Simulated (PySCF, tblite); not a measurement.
# CH6BNP radical: geometry, infrared bands and EPR parameters

Aim: predict the infrared bands and EPR parameters of CH6BNP radical (`CNB[PH]`).

The runs use tblite 0.8.0 and PySCF 2.14.0, with density-fitted response routines of our own; the level of theory stands in each step. All values are computed, except where a source is named. Atoms are numbered from 0 throughout.

**1. The starting structure**

10 atoms, charge 0, multiplicity 2; geometry from: force field or distance geometry start.

Bonds of the start (Å): C0–N1 1.47, N1–B2 1.54, B2–P3 1.88, C0–H4 1.13, C0–H5 1.10, C0–H6 1.11, N1–H7 1.03, B2–H8 1.18, P3–H9 1.42.

**2. Geometry optimisation with GFN2-xTB**

Job settings and geometry (Å):

```
{"job": {"kind": "relax", "xc": "GFN2-xTB", "basis": "xTB"}, "charge": 0, "multiplicity": 2}
C     -1.043200    -0.815800     0.211300
N     -0.387100     0.097600    -0.729500
B      0.626500     0.965000     0.037800
P      2.442700     0.918700    -0.428900
H     -1.611700    -0.249800     1.000200
H     -0.320200    -1.495200     0.689800
H     -1.777000    -1.436600    -0.351200
H     -1.098800     0.736400    -1.119500
H      0.255000     1.683500     0.900100
H      2.922800    -0.399200    -0.232700
```

The run is started by

```bash
> OMP_NUM_THREADS=1 python probes_run.py task.json out
```

The driver reads the jobs from task.json and runs them one after another.

Output:

```text
step      E/eV     max force
  0    -320.99567    1.488
  1    -321.07312    0.812
  2    -321.11912    0.500
  3    -321.13404    0.434
  4    -321.16638    0.445
  5    -321.18097    0.430
  6    -321.20253    0.383
  7    -321.21333    0.392
  8    -321.22933    0.364
  9    -321.24354    0.369
 10    -321.26088    0.415
 11    -321.27765    0.432
 12    -321.29523    0.412
 13    -321.31511    0.430
 14    -321.34375    0.568
 15    -321.38347    0.826
 16    -321.43586    0.910
 17    -321.43980    2.177
 18    -321.54586    1.324
 19    -321.60201    0.957
 20    -321.66524    1.716
 21    -321.73836    1.401
 22    -321.81775    1.551
 23    -321.90289    0.686
 24    -321.90143    1.890
 25    -321.96271    0.495
 26    -321.98302    0.455
 27    -322.02800    0.365
 28    -322.04151    0.364
 29    -322.06389    0.447
 30    -322.09405    0.572
 31    -322.13927    0.868
 32    -322.19030    0.986
 33    -322.25419    0.835
 34    -322.30987    1.032
 35    -322.33901    0.780
 36    -322.37053    0.323
 37    -322.39895    0.307
 38    -322.40463    0.218
 39    -322.40874    0.190
 40    -322.41359    0.192
 41    -322.41673    0.151
 42    -322.41815    0.105
 43    -322.41875    0.074
 44    -322.41920    0.055
 45    -322.41967    0.051
 46    -322.41994    0.047
 47    -322.42013    0.039
 48    -322.42032    0.048
 49    -322.42060    0.053
 50    -322.42093    0.049
 51    -322.42122    0.055
 52    -322.42147    0.055
 53    -322.42176    0.048
 54    -322.42214    0.065
 55    -322.42261    0.059
 56    -322.42302    0.059
 57    -322.42329    0.050
 58    -322.42350    0.042
 59    -322.42380    0.070
 60    -322.42434    0.114
 61    -322.42529    0.154
 62    -322.42658    0.156
 63    -322.42797    0.091
 64    -322.42879    0.062
 65    -322.42906    0.040
 66    -322.42923    0.040
 67    -322.42934    0.027
 68    -322.42937    0.023
 69    -322.42943    0.020
 70    -322.42946    0.017
 71    -322.42948    0.011
 72    -322.42949    0.015
 73    -322.42953    0.024
 74    -322.42956    0.024
 75    -322.42959    0.013
 76    -322.42961    0.013
 77    -322.42962    0.013
 78    -322.42964    0.018
 79    -322.42967    0.022
 80    -322.42969    0.016
 81    -322.42971    0.011
 82    -322.42972    0.005
```

Hardware: 1 thread of Arm Neoverse V1, shared host.

The steps of the relaxation: (not every step is listed)

| step | energy from step 0 (eV) | largest force (eV/Å) |
| --- | --- | --- |
| 0 | 0.0000 | 1.4878 |
| 1 | -0.0774 | 0.8123 |
| 2 | -0.1234 | 0.5002 |
| 3 | -0.1384 | 0.4339 |
| 4 | -0.1707 | 0.4454 |
| 5 | -0.1853 | 0.4299 |
| 6 | -0.2069 | 0.3834 |
| 7 | -0.2177 | 0.3921 |
| 8 | -0.2337 | 0.3641 |
| 14 | -0.3481 | 0.5677 |
| 20 | -0.6696 | 1.7156 |
| 26 | -0.9873 | 0.4550 |
| 32 | -1.1946 | 0.9855 |
| 38 | -1.4090 | 0.2180 |
| 44 | -1.4235 | 0.0549 |
| 50 | -1.4253 | 0.0487 |
| 56 | -1.4273 | 0.0588 |
| 62 | -1.4309 | 0.1557 |
| 68 | -1.4337 | 0.0230 |
| 74 | -1.4339 | 0.0239 |
| 77 | -1.4339 | 0.0133 |
| 78 | -1.4340 | 0.0178 |
| 79 | -1.4340 | 0.0218 |
| 80 | -1.4340 | 0.0161 |
| 81 | -1.4340 | 0.0110 |
| 82 | -1.4340 | 0.0054 |

Close pairs (by a distance rule), those that changed most:

| bond | before (Å) | after (Å) | change (Å) |
| --- | --- | --- | --- |
| N1–B2 | 1.539 | 1.385 | -0.154 |
| C0–H4 | 1.125 | 1.087 | -0.038 |
| C0–N1 | 1.466 | 1.443 | -0.023 |
| N1–H7 | 1.033 | 1.012 | -0.021 |
| C0–H6 | 1.114 | 1.094 | -0.020 |
| P3–H9 | 1.416 | 1.398 | -0.018 |
| B2–P3 | 1.876 | 1.893 | +0.018 |
| B2–H8 | 1.182 | 1.172 | -0.010 |

The next job starts from the end point, and lists it.

**3. Infrared spectrum with GFN2-xTB**

Job settings and geometry (Å):

```
{"job": {"kind": "ir", "xc": "GFN2-xTB", "basis": "xTB"}, "charge": 0, "multiplicity": 2}
C     -1.251250    -0.719856     0.318390
N      0.003241    -0.204571    -0.175061
B      0.683231     0.919498     0.262867
P      2.328177     1.415928    -0.532428
H     -1.611675    -0.080172     1.120496
H     -1.128001    -1.735554     0.704997
H     -2.001050    -0.744696    -0.477674
H      0.377212    -0.771228    -0.925807
H      0.232117     1.561740     1.133075
H      2.376881     0.363565    -1.451382
```

Output:

```text
mode    cm-1     km/mol
  1     144.8      2.02
  2     164.2      0.00
  3     217.0      1.78
  4     228.5      6.96
  5     367.3      1.56
  6     616.6    138.90
  7     679.8      7.19
  8     789.9      0.21
  9     818.4      7.57
 10     978.8     13.43
 11    1061.7     28.26
 12    1103.7      1.30
 13    1114.8     64.38
 14    1279.2     16.62
 15    1408.4     26.23
 16    1437.6     71.05
 17    1477.0      6.72
 18    1492.2     23.26
 19    2228.8    242.95
 20    2625.6    130.23
 21    2941.5     39.63
 22    2963.1     60.38
 23    3043.4     17.85
 24    3397.9      8.75
```

The strongest bands and the atoms that carry them (share of the mass-weighted mode):

| cm⁻¹ | km/mol | atoms |
| --- | --- | --- |
| 617 | 138.9 | H7 43 %, B2 19 %, H8 18 %, N1 18 % |
| 1062 | 28.3 | C0 27 %, H8 23 %, B2 21 %, N1 20 % |
| 1115 | 64.4 | H4 28 %, N1 16 %, H8 16 %, C0 11 % |
| 1438 | 71.0 | N1 35 %, B2 17 %, H6 13 %, H5 13 % |
| 2229 | 242.9 | H9 97 % |
| 2626 | 130.2 | H8 92 % |
| 2942 | 39.6 | H6 48 %, H5 43 % |
| 2963 | 60.4 | H5 51 %, H6 45 % |

**4. EPR parameters: B3LYP/pcH-1**

The job, as its differences from that of step 3:

```diff
@@ -1,2 +1,2 @@
-{"job": {"kind": "ir", "xc": "GFN2-xTB", "basis": "xTB"}, "charge": 0, "multiplicity": 2}
+{"job": {"kind": "epr", "basis": "pcH-1"}, "charge": 0, "multiplicity": 2}
 C     -1.251250    -0.719856     0.318390
```

With the program's defaults for keys left out, this is: UKS B3LYP, pcH-1 on B C H N P, non-relativistic, mean-field spin-orbit, GIAO.

Output:

```text
UKS, coarse grid
  cycle   1  E = -462.66580189  |g| = 2.50e-01
  cycle   2  E = -462.66086272  |g| = 2.64e-01
  cycle   3  E = -462.69451411  |g| = 7.58e-02
  cycle   4  E = -462.69688253  |g| = 2.93e-02
  cycle   5  E = -462.69731809  |g| = 5.31e-03
  cycle   6  E = -462.69733926  |g| = 2.00e-03
  cycle   7  E = -462.69734164  |g| = 5.49e-04
UKS, final grid
  cycle   1  E = -462.69728619  |g| = 5.28e-04
  cycle   2  E = -462.69728609  |g| = 7.37e-04
  cycle   3  E = -462.69728633  |g| = 1.25e-04
  cycle   4  E = -462.69728634  |g| = 3.75e-05
  cycle   5  E = -462.69728634  |g| = 1.81e-05
E = -462.69728634 Eh   <S^2> = 0.7550 (exact 0.7500)
g shifts (ppm)      1          2          3
  rmc          -169       -169       -169
  gc             -4         41         37
  oz_so          83       5631      20962
  total         -90       5503      20829
hyperfine (MHz)  atom isotope    a_iso     a_fc   dipolar eigenvalues
    0   13C      -5.98      -5.97     -0.69     -0.00      0.69
    1   14N       6.42       6.47     -6.87     -6.38     13.25
    2   11B     -18.14     -18.04     -2.02     -0.58      2.60
    3   31P     114.12     113.32   -291.52   -277.81    569.33
    4    1H       0.32       0.32     -1.22     -1.17      2.39
    5    1H      17.45      17.45     -1.38     -1.10      2.48
    6    1H      17.51      17.50     -1.38     -1.10      2.48
    7    1H     -10.00      -9.99     -3.90     -3.61      7.51
    8    1H      -0.92      -0.92     -2.68     -2.40      5.08
    9    1H     -32.39     -32.62    -15.62      2.46     13.16
```

It took 18 s on 1 thread of Arm Neoverse V1, shared host; peak memory 0.59 GiB.

Principal g values 2.00223, 2.00782, 2.02315; g(iso) = 2.01107, against 2.00232 for a free electron.

Hyperfine couplings; where a row names several nuclei, a(iso) is their mean (it holds for fast rotation or exchange) and the dipolar term the largest among them:

| nuclei | isotope | a(iso) (MHz) | a(iso) (G, at g = 2.0023) | largest dipolar term (MHz) |
| --- | --- | --- | --- | --- |
| P3 | 31P | 114.1 | 40.7 | 569.3 |
| H9 | 1H | -32.4 | -11.6 | -15.6 |
| B2 | 11B | -18.1 | -6.5 | 2.6 |
| H4, H5, H6 | 1H | 11.8 | 4.2 | 2.5 |
| H7 | 1H | -10.0 | -3.6 | 7.5 |
| N1 | 14N | 6.4 | 2.3 | 13.3 |
| C0 | 13C | -6.0 | -2.1 | 0.7 |
| H8 | 1H | -0.9 | -0.3 | 5.1 |

Mulliken spin populations:

| atom | value (e) |
| --- | --- |
| C0 | -0.01 |
| N1 | 0.13 |
| B2 | -0.04 |
| P3 | 0.94 |
| H4 | 0.00 |
| H5 | 0.01 |
| H6 | 0.01 |
| H7 | -0.01 |
| H8 | 0.00 |
| H9 | -0.03 |

In first order the couplings over 0.8 MHz of 31P, 1H, 11B, 14N give 766 distinct lines over 92.8 G, if the averaged nuclei exchange fast.

The fields below are evaluated on a grid from the run's orbitals.

ELF in a plane through or near 8 of the atoms.

Values, 10 rows by 14 columns:
```
0.00 0.00 0.00 0.00 0.00 0.00 0.00 0.00 0.00 0.00 0.00 0.00 0.00 0.00
0.00 0.00 0.00 0.00 0.00 0.03 0.18 0.05 0.00 0.00 0.00 0.00 0.00 0.00
0.00 0.00 0.08 0.06 0.01 0.74 1.00 0.98 0.01 0.03 0.01 0.00 0.00 0.00
0.01 0.42 0.84 0.73 0.18 0.68 1.00 0.91 0.23 0.99 0.85 0.02 0.00 0.00
0.10 0.82 0.97 0.22 0.49 0.57 0.11 0.42 0.64 0.99 0.55 0.02 0.00 0.00
0.04 0.56 0.79 0.20 0.41 0.44 0.72 0.46 0.61 0.16 0.24 0.02 0.00 0.00
0.00 0.03 0.28 0.99 1.00 0.05 0.96 0.96 0.10 0.38 0.12 0.01 0.00 0.00
0.00 0.00 0.20 0.95 0.95 0.02 0.76 0.79 0.00 0.03 0.01 0.00 0.00 0.00
0.00 0.00 0.00 0.02 0.02 0.00 0.00 0.00 0.00 0.00 0.00 0.00 0.00 0.00
0.00 0.00 0.00 0.00 0.00 0.00 0.00 0.00 0.00 0.00 0.00 0.00 0.00 0.00
```
The map spans 10.7 Å across and 8.9 Å up, centred on the molecule. Atoms in the plane (x, y in Å): C0 (1.5, -0.1), N1 (0.0, -0.3), B2 (-0.9, 0.7), P3 (-2.8, 0.3), H4 (1.7, 1.0), H7 (-0.2, -1.2), H8 (-0.6, 1.9), H9 (-2.6, -1.1).

On the surface of density 0.002 e/bohr³ the electrostatic potential runs from -1.18 V near P3 to 1.87 V near H7.

The spin density lies nearest to P3 71 %; N1 10 %; H9 9 %; B2 6 %.

**5. Summary of results**

| quantity | value |
| --- | --- |
| strongest single infrared mode (GFN2-xTB) | 2229 cm⁻¹, 243 km/mol |
| zero-point energy (GFN2-xTB) | 46.6 kcal/mol |
| g(iso) (B3LYP) | 2.01107 |
| ⟨S²⟩ | 0.755 (exact 0.75) |
| largest a(iso) (averaged by class) | 31P on P3, 114.1 MHz |
| surface potential, least and greatest | -1.18 V and 1.87 V |

**Reading.** The optimisation took 82 steps and gained 1.434 eV; among the close pairs (by a distance rule), N1–B2 changed most, from 1.539 to 1.385 Å. No mode is imaginary among the 24: a minimum at this level. The strongest single mode, at 2229 cm⁻¹, moves mainly H9. GFN2-xTB is a fitted tight-binding method: band positions and strengths are rough. Its intensities can rank the bands wrongly. Most of the unpaired spin sits on P3 (0.94 e). The isotropic g lies 8.7 ppt above the free-electron value.
